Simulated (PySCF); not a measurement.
# C₅H₅NO₂: a tour of settings, part 2 of 2

PySCF 2.14.0. Atoms count from 0. Earlier steps stand in the parts before.

## 5. TDDFT and polarisability: M06-2X/def2-SVPD

The job: settings as JSON, then the geometry in Å.

```
{"job": {"kind": "uv", "xc": "M06-2X", "basis": "def2-SVPD", "nstates": 3, "ntriplets": 5, "tda": true, "scf": {"max_cycle": 2}}, "charge": 0, "multiplicity": 1}
C     -0.578461    -0.743150    -1.146731
C      0.005438    -0.182632    -0.093057
C     -0.725918     0.625168     0.951164
C     -1.850618     1.334406     0.399742
N     -2.741400     1.893617    -0.046861
C      1.467796    -0.299430     0.148210
O      2.054617     0.279682     1.028601
O      2.087814    -1.115275    -0.710875
H     -0.009311    -1.310079    -1.862290
H     -1.636568    -0.642833    -1.323109
H     -0.029205     1.340182     1.400469
H     -1.085416    -0.034921     1.748326
H      3.036843    -1.144247    -0.511317
```

With the program's defaults for keys left out, this is: TDA M06-2X/def2-SVPD, vertical, gas phase, core orbitals frozen in the response.

Output:

```text
final grid: 116312 points
cycle   1  E = -398.0912592643  dE =  1.625e+00  |g| = 9.352e-01  |ddm| = 6.170e+00
cycle   2  E = -397.8677404508  dE =  2.235e-01  |g| = 1.468e+00  |ddm| = 4.152e+00
SCF not converged, last energy = -397.8677404508
```

Wall time 8.3 s (1 thread of Arm Neoverse V2, shared host); peak memory 0.74 GiB.

Diagnosis: The cap of 2 cycles ended the SCF at a gradient of 1.5e+00. Cure: raise the cap. Numbers printed on the way are no properties of the molecule.

## 6. Shielding tensors: PBE0/Sadlej pVTZ

Same as in step 5 but for these lines:

```diff
@@ -1,2 +1,2 @@
-{"job": {"kind": "uv", "xc": "M06-2X", "basis": "def2-SVPD", "nstates": 3, "ntriplets": 5, "tda": true, "scf": {"max_cycle": 2}}, "charge": 0, "multiplicity": 1}
+{"job": {"kind": "nmr", "xc": "PBE0", "basis": "Sadlej pVTZ", "pop": false, "scf": {"damp": 0.9, "max_cycle": 98}}, "charge": 0, "multiplicity": 1}
 C     -0.578461    -0.743150    -1.146731
```

With the program's defaults for keys left out, this is: GIAO PBE0/Sadlej pVTZ NMR shielding, non-relativistic, gas phase.

Output:

```text
damping 0.90 in the first 6 cycles
final grid: 116312 points
cycle   1  E = -398.1767430279  dE =  1.442e+00  |g| = 9.602e-01  |ddm| = 4.016e+01
cycle   2  E = -398.2632443202  dE = -8.650e-02  |g| = 7.044e-01  |ddm| = 6.343e-01
cycle   3  E = -398.3092034460  dE = -4.596e-02  |g| = 5.192e-01  |ddm| = 4.715e-01
cycle   4  E = -398.3337653867  dE = -2.456e-02  |g| = 3.862e-01  |ddm| = 3.653e-01
cycle   5  E = -398.3470682512  dE = -1.330e-02  |g| = 2.910e-01  |ddm| = 2.926e-01
cycle   6  E = -398.3257110210  dE =  2.136e-02  |g| = 4.630e-01  |ddm| = 2.331e+00
cycle   7  E = -398.2397810385  dE =  8.593e-02  |g| = 8.128e-01  |ddm| = 2.539e+00
cycle   8  E = -398.3633095945  dE = -1.235e-01  |g| = 1.063e-01  |ddm| = 1.681e+00
cycle   9  E = -398.3655957632  dE = -2.286e-03  |g| = 2.041e-02  |ddm| = 2.802e-01
cycle  10  E = -398.3656574888  dE = -6.173e-05  |g| = 1.183e-02  |ddm| = 9.778e-02
cycle  11  E = -398.3656849979  dE = -2.751e-05  |g| = 2.857e-03  |ddm| = 2.797e-02
cycle  12  E = -398.3656866316  dE = -1.634e-06  |g| = 6.208e-04  |ddm| = 1.286e-02
cycle  13  E = -398.3656867112  dE = -7.967e-08  |g| = 2.479e-04  |ddm| = 3.599e-03
cycle  14  E = -398.3656867251  dE = -1.385e-08  |g| = 6.758e-05  |ddm| = 1.261e-03
cycle  15  E = -398.3656867263  dE = -1.230e-09  |g| = 1.597e-05  |ddm| = 4.948e-04
cycle  16  E = -398.3656867264  dE = -6.389e-11  |g| = 4.809e-06  |ddm| = 1.177e-04
converged SCF energy = -398.3656867264

GIAO shielding tensors (ppm)
atom      isotropic    diamagn.    paramagn.     s11        s22        s33       span
  0 C       57.398     221.537    -164.139    -54.896     50.699    176.391    231.287
  1 C       58.983     236.910    -177.927    -42.853     72.309    147.494    190.347
  2 C      179.669     242.108     -62.439    166.814    175.032    197.161     30.347
  3 C       87.233     278.203    -190.969    -22.439     -4.612    288.752    311.191
  4 N      -22.080     335.016    -357.096   -182.937   -180.886    297.584    480.521
  5 C       27.444     302.630    -275.186    -64.916     62.269     84.978    149.894
  6 O      -68.804     389.824    -458.628   -306.818   -198.032    298.438    605.256
  7 O      151.715     395.220    -243.506     10.803    184.257    260.083    249.280
  8 H       24.722      35.674     -10.952     21.655     24.092     28.418      6.763
  9 H       24.759      36.359     -11.600     21.274     24.335     28.667      7.394
 10 H       27.584      25.488       2.096     21.937     27.758     33.058     11.121
 11 H       28.847      32.646      -3.800     24.840     27.557     34.143      9.303
 12 H       25.765      43.422     -17.657     21.352     22.307     33.637     12.285
```

Run time: 47 s. Hardware: 1 thread of Arm Neoverse V2, shared host; peak memory 0.92 GiB.

Despite heavy damping, the SCF converged in 16 cycles.

In short: δ C5 169.9, C0 140.0, C1 138.4, C3 110.1, H8 7.36, H9 7.33 ppm.

## 7. Run by run: NMR shifts

Shifts (ppm) of some atoms, chosen among heavy atoms and hydrogens apart, means over like atoms, with basis size and wall time:

| run | C3 | C2 | H9 | H10 | N4 | O6 | O7 | functions | time |
| --- | --- | --- | --- | --- | --- | --- | --- | --- | --- |
| PBE0/pcSseg-1 | 122.9 | 19.1 | 6.94 | 3.47 | 302.0 | 428.8 | 195.5 | 161 | 24 s |
| PBE0/Sadlej pVTZ | 110.1 | 17.7 | 7.33 | 3.87 | 294.6 | 406.4 | 185.9 | 237 | 47 s |

## 8. Outcome

What follows sums up all 2 parts.

| quantity | value |
| --- | --- |
| largest coupling of the table (PBE0/pcSseg-0) | ¹J(C,H) C0–H8, 182.5 Hz |
| ¹³C shifts against TMS (PBE0/pcSseg-1) | 170.4, 141.3, 138.8, 122.9, 19.1 ppm |
| ¹H shifts against TMS (PBE0/pcSseg-1, means over atoms taken as alike) | 7.26, 6.94, 6.29, 3.47 ppm |
| ¹⁵N shifts against NH3 (PBE0/pcSseg-1) | 302.0 ppm |
| ¹⁷O shifts against H2O (PBE0/pcSseg-1) | 428.8, 195.5 ppm |
| potential on the surface of density 0.002 e/bohr³, 1st and 99th percentile | -1.73 V and 2.67 V |
| range of the shift of O6 | 406.4 to 428.8 ppm |
| property runs in this session | 5, of which 2 failed and 0 gave unsound results |

Single values in the summary come from the first sound run of each kind (PBE0/pcSseg-0; PBE0/pcSseg-1), which need not be the best level. In the run at PBE0/pcSseg-0, the largest coupling of the table is C0–H8, 182.5 Hz, of which the Fermi-contact term gives 181.7 Hz. Couplings across rotatable bonds belong to this one conformer; where others are populated, the observed values are averages. At PBE0/pcSseg-1: The widest tensor belongs to O6: span 620 ppm, with a paramagnetic part of -495 ppm. By nearest atom (PBE0/pcSseg-1), the HOMO sits on C0, C1 about 24 % each; O6 23 % and the LUMO on C0 27 %; C1, C5 about 18 % each. In ppm, O6 moves most: its shift spreads over 22.4 ppm, from 406.4 (PBE0/Sadlej pVTZ) to 428.8 (PBE0/pcSseg-1). Couplings from bases without tight functions are rough.
